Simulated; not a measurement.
# RuF4: a trial structure relaxed

Aim: relax RuF4 from this start, SiF4 type (I-43m, No. 217), and see where it ends.

Program: an electronic-structure code. Level of theory: DFT PBE, scalar-relativistic, plane waves, PAW. These are calculated values, not measurements.

### 1 Starting point

Symmetry: I-43m, No. 217, cubic system. Conventional cell: a = 5.282 Å, b = 5.282 Å, c = 5.282 Å, α = 90.00°, β = 90.00°, γ = 90.00°. Ru (site symmetry -43m) is surrounded by 4 F at 1.57 Å. F (site symmetry 3m) has 1 Ru at 1.57 Å as nearest neighbours.

Structure file:

```cif
data_structure
_symmetry_space_group_name_H-M 'P 1'
_symmetry_Int_Tables_number 1
_cell_length_a 4.5747
_cell_length_b 4.5747
_cell_length_c 4.5747
_cell_angle_alpha 109.471
_cell_angle_beta 109.471
_cell_angle_gamma 109.471
_cell_volume 73.70
loop_
_atom_site_label
_atom_site_type_symbol
_atom_site_fract_x
_atom_site_fract_y
_atom_site_fract_z
_atom_site_occupancy
Ru1 Ru 0.00000 0.00000 0.00000 1
F1 F 0.34400 0.34400 0.34400 1
F2 F 0.65600 0.00000 0.00000 1
F3 F 0.00000 0.00000 0.65600 1
F4 F 0.00000 0.65600 0.00000 1
```

### 2 Probe: one point at the start

input.yaml

```yaml
crystal:
  lattice:
    - [-2.6412292848, 2.6412292848, 2.6412292848]
    - [2.6412292848, -2.6412292848, 2.6412292848]
    - [2.6412292848, 2.6412292848, -2.6412292848]
  atoms:
    - { symbol: Ru, position: [0.0, 0.0, 0.0], spin: 1.0 }
    - { symbol: F, position: [0.344, 0.344, 0.344] }
    - { symbol: F, position: [0.656, 0.0, 0.0] }
    - { symbol: F, position: [0.0, 0.0, 0.656] }
    - { symbol: F, position: [0.0, 0.656, 0.0] }
basis:
  ecutwfc: 420
kpoints:
  mp_grid: { grid: [6, 6, 6] }
hamiltonian:
  xc: pbe
scf:
  occupations: { method: gaussian, width: 0.1 }
  lower_state_search: "off"
output:
  forces: true
  stress: true
  eigenvalues: true
  populations: true
magnetization:
  spin_polarized: true
```

Launch:

```sh
dft run input.yaml --threads 1 --pin off --max-ram 2560MiB --backend cpu --events-out ev --progress --plain --runs-dir out
```

Log (excerpt; [...] marks lines left out):

```text
[...]
SCF converged after 13 iterations
Magnetization: 0.0000 μB (22.0000 up, 22.0000 down)
Absolute magnetization: 0.0000 μB (∫|ρ↑−ρ↓|, with the PAW one-centre terms)
Spin contamination: 0.0000 ħ² per cell (⟨S²⟩ above its minimum at these occupations)
Per-site moments (μB) at R_I (Å): [(-3.022997548000603e-7, 0.6491560764995906), (-3.2066088916126947e-7, 0.6491560764995906), (-3.2066088912440665e-7, 0.6491560764995906), (-3.206608893019378e-7, 0.6491560764995906), (-3.2066088923560206e-7, 0.6491560764995906)]
Free energy (F): -9099.819974 eV
[...]
E sigma→0 (E₀):  -9099.819974 eV
Fermi energy:    7.546379 eV
[...]
--- Forces (eV/Å), atoms counted from 1 ---
  atom   1  Ru     0.00000000     0.00000000     0.00000000
  atom   2  F     10.60682923    10.60682923    10.60682923
  atom   3  F     10.60682923   -10.60682923   -10.60682923
  atom   4  F    -10.60682923   -10.60682923    10.60682923
  atom   5  F    -10.60682923    10.60682923   -10.60682923
[...]
--- Stress (GPa, compression-positive) ---
       85.377695       0.000000       0.000000
        0.000000      85.377695       0.000000
        0.000000       0.000000      85.377695
  P = ⅓ Tr σ = 85.3777 GPa (853.777 kbar)
--- Band table (eV; the first three rows and the last of 32) ---
[...]
--- Löwdin populations: 5 sites ---
  site symbol       q [e]    m [muB]
     0     Ru     14.3358     0.0000
     1      F      7.3470    -0.0000
     2      F      7.3470    -0.0000
     3      F      7.3470    -0.0000
     4      F      7.3470    -0.0000
  spilling = 0.006275 (of n_electrons = 44.000000)
```

It took 9.2 s on 1 thread of Intel Xeon 6975P-C (Granite Rapids), shared host; peak memory 0.38 GiB.

Site by site:

| atom | Löwdin electrons |
| --- | --- |
| Ru1 | 14.34 |
| F2 | 7.35 |
| F3 | 7.35 |
| F4 | 7.35 |
| F5 | 7.35 |

The Löwdin counts miss 0.28 of the 44 electrons, which the atomic orbitals do not span, so they are no charges.

Read-out: pressure 85.4 GPa, largest force 18.37 eV/Å, gap on this mesh 1.68 eV. With stress or forces this large, a rough relaxation on a coarse mesh goes ahead of the careful one.

### 3 Rough relaxation on the coarse mesh

input.yaml: that of step 2 with these lines changed.

```diff
@@ -6,3 +6,3 @@
   atoms:
-    - { symbol: Ru, position: [0.0, 0.0, 0.0], spin: 1.0 }
+    - { symbol: Ru, position: [0.0, 0.0, 0.0] }
     - { symbol: F, position: [0.344, 0.344, 0.344] }
@@ -24,4 +24,6 @@
   eigenvalues: true
-  populations: true
-magnetization:
-  spin_polarized: true
+relax:
+  adjacent_minimum: "off"
+  f_tol: 0.04
+  max_steps: 70
+  cell: { stress_tol: 0.4 }
```

Launch:

```sh
dft run input.yaml --threads 1 --pin off --max-ram 2560MiB --backend cpu --events-out ev --progress --plain --runs-dir out
```

Log:

```text
Warning: RAYON_NUM_THREADS=1 ignored (pool sized by the plan → 1); use --threads N
Engine: dft, x86_64-unknown-linux-gnu
Pseudopotentials: kind: paw
Pseudopotential: Ru, paw, valence charge 16, recommended cutoff 420 eV (normal), Ru.paw
Pseudopotential: F, paw, valence charge 7, recommended cutoff 420 eV (normal), F.paw
Functional definition: PBE
  parameter kappa = 0.804
  parameter beta = 0.06672455060314922
  exchange = pbe_x(kappa = kappa, mu = beta*pi^2/3)
  correlation = pbe_c(beta = beta)
Crystal: 5 atoms, lattice volume = 73.702 Å³
Basis set: ecut = 420 eV, 1433 PW (Γ), exchange–correlation on 64×64×64 points (8 copies of the dense FFT grid, shifted against one another)
Bands: 27, of which v1, the nominal top of the filled ones, is band 22 counted from 1 (21 counted from 0)
Symmetry: 24 space group operations
Space group: I-43m (ITA 217), of the structure as read, at distance tolerance 4.2e-5 Å
k-points: 16 of 216 (time reversal used)
Non-local potential: Ru, projectors of the file, l = 0: 3, l = 1: 2, l = 2: 2, l = 3: 1
Non-local potential: F, projectors of the file, l = 0: 2, l = 1: 2, l = 2: 1
PAW form: soft (Blöchl's): semilocal exchange-correlation on the pseudo side does not see the compensation charge
PAW one-centre angular grid: Ru, 590 points (default); XC on 64 Gauss nodes
PAW one-centre angular grid: F, 110 points (default); XC on 64 Gauss nodes
Initial density: superposition of atomic densities (neutral atoms: chi_scale 0, normalization atom), corrected by the library's trained network
Initial wavefunctions: pseudopotential atomic-orbital guess
Functional: x = pbe(κ = 0.804, μ = 0.2195149727645171), c = pbe(β = 0.06672455060314922)
SCF iter   1: F=—  HF=-9099.846378 eV  |F-HF|=—  |Δ(HF+E_count)|=         —  Δρ=2.83e-2  dr2=1.89e-1  ethr=1.77e-3  ⟨swp⟩=5.6  Hψ=1949  notcnv=0
preconditioner: auto → Resta (q_TF=auto, 2.504 Å⁻¹)  ε∞=3.8  [insulator: Δε(μ)=1.684 eV  Ē_g=15.407 eV  σ=0.100 eV  W_gap=1.00  n_scr=18 (ndim 8)  ℏωp=26.0 eV  f_vac=0.322  D(μ)=0.00/eV (n_scr^D=0)  ε∞_Penn≈3.8]
SCF iter   2: F=—  HF=-9099.814722 eV  |F-HF|=—  |Δ(HF+E_count)|=   3.17e-2  Δρ=1.45e-2  dr2=3.59e-2  ethr=4.30e-4  ⟨swp⟩=2.9  Hψ=962  notcnv=0  defer=16
SCF iter   3: F=—  HF=-9099.818577 eV  |F-HF|=—  |Δ(HF+E_count)|=   3.85e-3  Δρ=4.55e-3  dr2=8.50e-3  ethr=8.15e-5  ⟨swp⟩=2.0  Hψ=832  notcnv=0  defer=16
SCF iter   4: F=—  HF=-9099.819477 eV  |F-HF|=—  |Δ(HF+E_count)|=   9.00e-4  Δρ=9.45e-4  dr2=3.12e-4  ethr=1.93e-5  ⟨swp⟩=2.0  Hψ=768  notcnv=0  defer=16
SCF iter   5: F=—  HF=-9099.819898 eV  |F-HF|=—  |Δ(HF+E_count)|=   4.21e-4  Δρ=2.51e-4  dr2=2.68e-5  ethr=7.08e-7  ⟨swp⟩=2.1  Hψ=562  notcnv=0  defer=16
SCF iter   6: F=—  HF=-9099.819973 eV  |F-HF|=—  |Δ(HF+E_count)|=   7.49e-5  Δρ=3.27e-5  dr2=7.05e-7  ethr=6.10e-8  ⟨swp⟩=2.0  Hψ=686  notcnv=0  defer=16
SCF iter   7: F=-9099.819974 eV  HF=-9099.819974 eV  |F-HF|=3.52e-8  |Δ(HF+E_count)|=   6.35e-7  Δρ=6.36e-6  dr2=3.43e-8  ethr=2.27e-10  ⟨swp⟩=9.1  Hψ=1956  notcnv=0
SCF 1 converged in 7 iterations: F = -9099.819974 eV  dr2 = 3.43e-8
relax step   1: F+E_penalty+E_count = -9099.81997354 eV  Δ(F+E_penalty+E_count) = +0.000e0 eV  max|allowed force component| = 1.061e1 eV/Å  Δτ_max = 0.0000 Å  P = +85.378 GPa  Ω = 73.702 Å³  (7 SCF iters, dr2 threshold 1.00e-7 eV, accepted)
Crystal: 5 atoms, lattice volume = 83.203 Å³
Basis set: ecut = 420 eV, 1601 PW (Γ), exchange–correlation on 64×64×64 points (8 copies of the dense FFT grid, shifted against one another)
Initial density: handed on by an earlier stage of this run
Initial wavefunctions: those handed on with the density
iter 1 solved again at ethr=2.71e-3 eV; its pass at ethr=3.10e-3 eV (dr2=1.19e0 eV) is discarded
SCF iter   1: F=—  HF=-9107.558148 eV  |F-HF|=—  |Δ(HF+E_count)|=         —  Δρ=5.04e-2  dr2=1.20e0  ethr=2.71e-3  ⟨swp⟩=1.0  Hψ=2520  notcnv=0
preconditioner: auto → Resta (q_TF=auto, 2.453 Å⁻¹)  ε∞=4.4  [insulator: Δε(μ)=1.040 eV  Ē_g=13.220 eV  σ=0.100 eV  W_gap=1.00  n_scr=18 (ndim 8)  ℏωp=24.4 eV  f_vac=0.325  D(μ)=0.00/eV (n_scr^D=0)  ε∞_Penn≈4.4]
SCF iter   2: F=—  HF=-9107.222602 eV  |F-HF|=—  |Δ(HF+E_count)|=   3.36e-1  Δρ=2.12e-2  dr2=1.29e-1  ethr=2.71e-3  ⟨swp⟩=3.0  Hψ=793  notcnv=0
SCF iter   3: F=—  HF=-9107.194297 eV  |F-HF|=—  |Δ(HF+E_count)|=   2.83e-2  Δρ=5.76e-3  dr2=1.18e-2  ethr=2.94e-4  ⟨swp⟩=2.6  Hψ=867  notcnv=0  defer=16
SCF iter   4: F=—  HF=-9107.194299 eV  |F-HF|=—  |Δ(HF+E_count)|=   2.55e-6  Δρ=3.06e-3  dr2=6.25e-3  ethr=2.67e-5  ⟨swp⟩=2.0  Hψ=617  notcnv=0  defer=16
SCF iter   5: F=—  HF=-9107.193102 eV  |F-HF|=—  |Δ(HF+E_count)|=   1.20e-3  Δρ=7.10e-4  dr2=2.95e-4  ethr=1.42e-5  ⟨swp⟩=2.0  Hψ=628  notcnv=0  defer=16
SCF iter   6: F=—  HF=-9107.193078 eV  |F-HF|=—  |Δ(HF+E_count)|=   2.42e-5  Δρ=1.24e-4  dr2=1.37e-5  ethr=6.70e-7  ⟨swp⟩=2.9  Hψ=712  notcnv=0  defer=16
SCF iter   7: F=—  HF=-9107.193080 eV  |F-HF|=—  |Δ(HF+E_count)|=   1.74e-6  Δρ=2.89e-5  dr2=7.49e-7  ethr=3.11e-8  ⟨swp⟩=2.4  Hψ=649  notcnv=0  defer=16
SCF iter   8: F=-9107.193080 eV  HF=-9107.193080 eV  |F-HF|=1.76e-8  |Δ(HF+E_count)|=   3.95e-7  Δρ=4.21e-6  dr2=1.41e-8  ethr=1.14e-9  ⟨swp⟩=9.0  Hψ=1871  notcnv=0
SCF 2 converged in 8 iterations: F = -9107.193080 eV  dr2 = 1.41e-8
relax step   2: F+E_penalty+E_count = -9107.19308029 eV  Δ(F+E_penalty+E_count) = -7.373e0 eV  max|allowed force component| = 1.661e0 eV/Å  Δτ_max = 0.1265 Å  P = +12.108 GPa  Ω = 83.203 Å³  energy of the carried Pulay correction = -3.410e-2 eV  (8 SCF iters, dr2 threshold 5.00e-7 eV, accepted)
Crystal: 5 atoms, lattice volume = 81.389 Å³
Basis set: ecut = 420 eV, 1553 PW (Γ), exchange–correlation on 64×64×64 points (8 copies of the dense FFT grid, shifted against one another)
iter 1 solved again at ethr=6.69e-5 eV; its pass at ethr=3.10e-3 eV (dr2=2.94e-2 eV) is discarded
SCF iter   1: F=—  HF=-9107.519627 eV  |F-HF|=—  |Δ(HF+E_count)|=         —  Δρ=1.59e-2  dr2=2.90e-2  ethr=6.69e-5  ⟨swp⟩=1.0  Hψ=2074  notcnv=0
preconditioner: auto → Resta (q_TF=auto, 2.462 Å⁻¹)  ε∞=4.7  [insulator: Δε(μ)=0.883 eV  Ē_g=12.851 eV  σ=0.100 eV  W_gap=1.00  n_scr=18 (ndim 8)  ℏωp=24.7 eV  f_vac=0.282  D(μ)=0.00/eV (n_scr^D=0)  ε∞_Penn≈4.7]
SCF iter   2: F=—  HF=-9107.519808 eV  |F-HF|=—  |Δ(HF+E_count)|=   1.80e-4  Δρ=7.48e-3  dr2=5.78e-3  ethr=6.59e-5  ⟨swp⟩=2.8  Hψ=747  notcnv=0
SCF iter   3: F=—  HF=-9107.521749 eV  |F-HF|=—  |Δ(HF+E_count)|=   1.94e-3  Δρ=2.15e-3  dr2=1.94e-3  ethr=1.31e-5  ⟨swp⟩=2.3  Hψ=677  notcnv=0
SCF iter   4: F=—  HF=-9107.521489 eV  |F-HF|=—  |Δ(HF+E_count)|=   2.60e-4  Δρ=6.86e-4  dr2=1.04e-4  ethr=4.40e-6  ⟨swp⟩=2.0  Hψ=622  notcnv=0
SCF iter   5: F=—  HF=-9107.521531 eV  |F-HF|=—  |Δ(HF+E_count)|=   4.23e-5  Δρ=1.02e-4  dr2=7.22e-6  ethr=2.37e-7  ⟨swp⟩=1.6  Hψ=442  notcnv=0
SCF iter   6: F=—  HF=-9107.521531 eV  |F-HF|=—  |Δ(HF+E_count)|=   6.91e-7  Δρ=2.21e-5  dr2=5.63e-7  ethr=1.64e-8  ⟨swp⟩=2.4  Hψ=703  notcnv=0
SCF iter   7: F=-9107.521531 eV  HF=-9107.521531 eV  |F-HF|=1.08e-8  |Δ(HF+E_count)|=   1.07e-7  Δρ=4.97e-6  dr2=1.90e-8  ethr=1.14e-9  ⟨swp⟩=5.2  Hψ=1580  notcnv=0
SCF 3 converged in 7 iterations: F = -9107.521531 eV  dr2 = 1.90e-8
relax step   3: F+E_penalty+E_count = -9107.52153081 eV  Δ(F+E_penalty+E_count) = -3.285e-1 eV  max|allowed force component| = 7.730e-1 eV/Å  Δτ_max = 0.0491 Å  P = +5.970 GPa  Ω = 81.389 Å³  energy of the carried Pulay correction = -2.791e-2 eV  (7 SCF iters, dr2 threshold 5.00e-7 eV, accepted)
[... from here on, the SCF cycles and remarks between the steps are left out ...]
relax step   4: F+E_penalty+E_count = -9107.62118054 eV  Δ(F+E_penalty+E_count) = -9.965e-2 eV  max|allowed force component| = 1.366e-1 eV/Å  Δτ_max = 0.0288 Å  P = +0.496 GPa  Ω = 81.884 Å³  energy of the carried Pulay correction = -2.961e-2 eV  (6 SCF iters, dr2 threshold 5.00e-7 eV, accepted)
relax step   5: F+E_penalty+E_count = -9107.63723881 eV  Δ(F+E_penalty+E_count) = -1.606e-2 eV  max|allowed force component| = 2.690e-2 eV/Å  Δτ_max = 0.0244 Å  P = +0.347 GPa  Ω = 79.510 Å³  energy of the carried Pulay correction = -2.135e-2 eV  (6 SCF iters, dr2 threshold 5.00e-7 eV, accepted)
relax step   6: F+E_penalty+E_count = -9107.67585229 eV  Δ(F+E_penalty+E_count) = -3.861e-2 eV  max|allowed force component| = 2.797e-2 eV/Å  Δτ_max = 0.0000 Å  P = +1.317 GPa  Ω = 79.510 Å³  stress off target by 1.32e0 GPa  SCF on the basis re-selected at this cell (its energy is not comparable with the rows above)  (6 SCF iters)
relax step   7: F+E_penalty+E_count = -9107.67781659 eV  Δ(F+E_penalty+E_count) = -1.964e-3 eV  max|allowed force component| = 1.041e-3 eV/Å  Δτ_max = 0.0223 Å  P = +0.625 GPa  Ω = 82.679 Å³  energy of the carried Pulay correction = -1.495e-2 eV  (6 SCF iters, dr2 threshold 5.00e-7 eV, accepted)
relax step   8: F+E_penalty+E_count = -9107.65111690 eV  Δ(F+E_penalty+E_count) = +2.670e-2 eV  max|allowed force component| = 2.479e-2 eV/Å  Δτ_max = 0.0370 Å  P = +0.198 GPa  Ω = 87.718 Å³  energy of the carried Pulay correction = -5.171e-2 eV  (6 SCF iters, dr2 threshold 5.00e-7 eV, accepted)
relax step   9: F+E_penalty+E_count = -9107.70995950 eV  Δ(F+E_penalty+E_count) = -5.884e-2 eV  max|allowed force component| = 2.617e-2 eV/Å  Δτ_max = 0.0000 Å  P = +0.528 GPa  Ω = 87.718 Å³  stress off target by 5.28e-1 GPa  SCF on the basis re-selected at this cell (its energy is not comparable with the rows above)  (6 SCF iters)
relax step  10: F+E_penalty+E_count = -9107.70270663 eV  Δ(F+E_penalty+E_count) = +7.253e-3 eV  max|allowed force component| = 8.576e-3 eV/Å  Δτ_max = 0.0167 Å  P = +0.170 GPa  Ω = 90.396 Å³  energy of the carried Pulay correction = -1.091e-2 eV  (6 SCF iters, dr2 threshold 5.00e-7 eV, accepted)
iter 1 solved again at ethr=3.37e-7 eV; its pass at ethr=3.10e-3 eV (dr2=1.48e-4 eV) is discarded
SCF iter   1: F=—  HF=-9107.713025 eV  |F-HF|=—  |Δ(HF+E_count)|=         —  Δρ=3.56e-4  dr2=1.49e-5  ethr=3.37e-7  ⟨swp⟩=3.0  Hψ=3017  notcnv=0
preconditioner: auto → Resta (q_TF=auto, 2.420 Å⁻¹)  ε∞=4.6  [insulator: Δε(μ)=0.848 eV  Ē_g=12.294 eV  σ=0.100 eV  W_gap=1.00  n_scr=18 (ndim 8)  ℏωp=23.4 eV  f_vac=0.314  D(μ)=0.00/eV (n_scr^D=0)  ε∞_Penn≈4.6]
SCF iter   2: F=—  HF=-9107.713597 eV  |F-HF|=—  |Δ(HF+E_count)|=   5.73e-4  Δρ=1.61e-4  dr2=6.40e-6  ethr=3.39e-8  ⟨swp⟩=2.0  Hψ=720  notcnv=0
SCF iter   3: F=—  HF=-9107.713772 eV  |F-HF|=—  |Δ(HF+E_count)|=   1.74e-4  Δρ=8.49e-5  dr2=1.58e-6  ethr=1.45e-8  ⟨swp⟩=2.2  Hψ=606  notcnv=0
SCF iter   4: F=—  HF=-9107.713819 eV  |F-HF|=—  |Δ(HF+E_count)|=   4.77e-5  Δρ=1.32e-5  dr2=4.47e-8  ethr=3.59e-9  ⟨swp⟩=2.0  Hψ=639  notcnv=0
SCF iter   5: F=-9107.713820 eV  HF=-9107.713820 eV  |F-HF|=3.04e-9  |Δ(HF+E_count)|=   9.03e-7  Δρ=1.59e-6  dr2=2.05e-9  ethr=7.27e-12  ⟨swp⟩=3.1  Hψ=1764  notcnv=0
the search or the solves at the SCF's close seem to have found levels that the self-consistency loop had missed (the run counts 1). By its estimate they hold under 1e-12 electrons; where the run keeps them, the occupations were computed again with them
SCF 11 converged in 5 iterations: F = -9107.713820 eV  dr2 = 2.05e-9
relax step  11: F+E_penalty+E_count = -9107.71382037 eV  Δ(F+E_penalty+E_count) = -1.111e-2 eV  max|allowed force component| = 8.806e-3 eV/Å  Δτ_max = 0.0000 Å  P = +0.235 GPa  Ω = 90.396 Å³  stress off target by 2.35e-1 GPa  SCF on the basis re-selected at this cell (its energy is not comparable with the rows above)  (5 SCF iters)
basis re-selected at this cell: Δ(F+E_penalty+E_count) = -1.111e-2 eV, ΔP = +0.065 GPa vs the last step (what re-selecting the basis moved, of the pressure what is left beyond the Pulay correction that the steps carried, after the strain that the cell walked since its last selection, with what the two solves' SCF thresholds leave and, on support functions, any second-order correction that the steps lacked; it is no measure of the basis error at this ecutwfc). This SCF's stress stands 2.35e-1 GPa from its target on what of the cell is left free (relax.cell.stress_tol is 4.00e-1 GPa) and its largest allowed force component is 8.81e-3 eV/Å (relax.f_tol is 4.00e-2 eV/Å): within both
SCF converged after 5 iterations
Free energy (F): -9107.713820 eV
Harris-Foulkes:  -9107.713820 eV  (|F-HF|=3.04e-9)
Internal energy: -9107.713820 eV  (E = F + TS)
E sigma→0 (E₀):  -9107.713820 eV
Fermi energy:    2.343186 eV
--- Per-component energies (eV) ---
  E_band       = -631.658747
  E_kinetic    = 1325.569904
  E_local      = -5715.659402  (includes V_loc(G=0)·N_el)
  E_nonlocal   = 640.068464
  E_hartree    = 2120.032015
  E_xc         = -502.164887
  E_vxc        = -637.879974  (∫ρ·V_xc dr)
  E_paw        = -4261.548021  (= ΣΔE_a)
  E_vpaw       = -483.831981  (= ΣTr[D̂ρ^β])
  E_aug_tail   = 0.007793  (compensation charges beyond the density's cutoff)
  E_ewald      = -2714.019686
  E_smearing   = -0.000000  (= −TS)
  E_closure    = 0.000000  (closes the sum)
  Σ components = -9107.713820   (vs F -9107.713820, Δ=0.00e0)
--- Forces (eV/Å), atoms counted from 1 ---
  atom   1  Ru    -0.00000000     0.00000000    -0.00000000
  atom   2  F      0.00880584     0.00880584     0.00880584
  atom   3  F      0.00880584    -0.00880584    -0.00880584
  atom   4  F     -0.00880584    -0.00880584     0.00880584
  atom   5  F     -0.00880584     0.00880584    -0.00880584
  max |Σ_I F_I| component: 4.51e-17 eV/Å
--- Stress (GPa, compression-positive) ---
        0.235278       0.000000       0.000000
       -0.000000       0.235278       0.000000
       -0.000000       0.000000       0.235278
  P = ⅓ Tr σ = 0.2353 GPa (2.353 kbar)
--- Band table (eV; the first three rows and the last of 16) ---
  k-point 0: bands = ["-72.1144", "-42.1402", "-42.1402", "-42.1402", "-21.4410", "-21.0640", "-21.0640", "-21.0640", "-4.1404", "-4.1404", "-4.1404", "-3.2854", "-3.0619", "-3.0619", "-2.5036", "-2.5036", "-2.5036", "-2.2343", "-2.2343", "-2.2343", "1.9194", "1.9194", "2.7679", "2.7679", "2.7679", "6.2468", "14.0103"]
  k-point 1: bands = ["-72.1144", "-42.1405", "-42.1404", "-42.1402", "-21.4120", "-21.0747", "-21.0685", "-21.0650", "-4.3184", "-4.2574", "-4.1422", "-3.4690", "-3.2005", "-3.1626", "-2.5553", "-2.4457", "-2.3010", "-2.1713", "-2.1004", "-2.0266", "1.9071", "1.9080", "2.7707", "2.8582", "2.9490", "6.6387", "12.9211"]
  k-point 2: bands = ["-72.1144", "-42.1411", "-42.1406", "-42.1402", "-21.3425", "-21.1089", "-21.0759", "-21.0668", "-4.6509", "-4.4949", "-4.1455", "-3.6007", "-3.3937", "-3.3122", "-2.6211", "-2.3009", "-2.1449", "-2.0663", "-1.8991", "-1.7325", "1.8831", "1.8864", "2.7742", "3.0232", "3.3675", "7.6900", "11.1347"]
  k-point 15: bands = ["-72.1144", "-42.1414", "-42.1414", "-42.1414", "-21.1354", "-21.1354", "-21.1354", "-21.1178", "-4.7902", "-4.7902", "-4.7902", "-4.2090", "-3.8853", "-3.8853", "-1.9793", "-1.9793", "-1.9793", "-1.4883", "-1.4883", "-1.4883", "1.8082", "1.8082", "3.6206", "3.6206", "3.6206", "10.5244", "11.8891"]
--- Relaxed structure (8 steps of the walk, 8 accepted, 3 SCFs on fresh bases) ---
  F+E_penalty+E_count = -9107.71382037 eV   max|allowed force component| = 8.806e-3 eV/Å   (the final SCF, on the basis selected at the relaxed cell)
  cell:  # Å, volume = 90.3956 Å³
    - [-2.8272379557413165, 2.8272379557413165, 2.8272379557413165]
    - [2.8272379557413165, -2.8272379557413165, 2.8272379557413165]
    - [2.8272379557413165, 2.8272379557413165, -2.8272379557413165]
  atoms:
    - { symbol: Ru, position: [-1.9046805626773434e-18, -1.1165368815694802e-18, 1.7076446424003753e-18] }
    - { symbol: F, position: [0.3774308188684935, 0.3774308188684935, 0.3774308188684935] }
    - { symbol: F, position: [0.6225691811315065, -5.551115123125783e-17, -5.551115123125783e-17] }
    - { symbol: F, position: [-5.551115123125783e-17, -5.551115123125783e-17, 0.6225691811315065] }
    - { symbol: F, position: [0.0, 0.6225691811315066, -5.551115123125783e-17] }
```

Run time: 25 s. Hardware: 1 thread of Intel Xeon 6975P-C (Granite Rapids), shared host; peak memory 0.38 GiB.

Relaxation path:

```csv
step,energy from step 1 (eV/cell),largest force component (eV/Å),pressure (GPa),volume (Å³)
1,0.0000,10.6068,85.38,73.70
2,-7.3731,1.6608,12.11,83.20
3,-7.7016,0.7730,5.97,81.39
4,-7.8012,0.1366,0.50,81.88
5,-7.8173,0.0269,0.35,79.51
6,-7.8559,0.0280,1.32,79.51
7,-7.8578,0.0010,0.62,82.68
8,-7.8311,0.0248,0.20,87.72
9,-7.8900,0.0262,0.53,87.72
10,-7.8827,0.0086,0.17,90.40
11,-7.8938,0.0088,0.24,90.40
```

Step 1 is the start. Steps 6, 9, 11 each repeat the geometry before them on a plane-wave basis chosen anew, so the energy can jump there without any move. The walk judges its steps with a correction for the finite basis (Pulay term) that this column leaves out, so accepted steps can climb here and lower ones be refused.

Lengths and angles in the start's conventional setting:

|  | before | after | change |
| --- | --- | --- | --- |
| a (Å) | 5.282 | 5.654 | +7.0 % |
| b (Å) | 5.282 | 5.654 | +7.0 % |
| c (Å) | 5.282 | 5.654 | +7.0 % |
| volume (Å³/atom) | 14.74 | 18.08 | +22.7 % |
| shortest distance (Å) | 1.574 | 1.848 | +17.4 % |
| space group (0.01 Å) | I-43m | I-43m | same |

The end holds layers, chains or molecules that no bond joins, and this functional has no dispersion term, so the space between them comes out too large.

Forces and stress were held to the start's 24 operations: a distortion of lower symmetry was not tested.

(Part 1 of 2 ends here.)
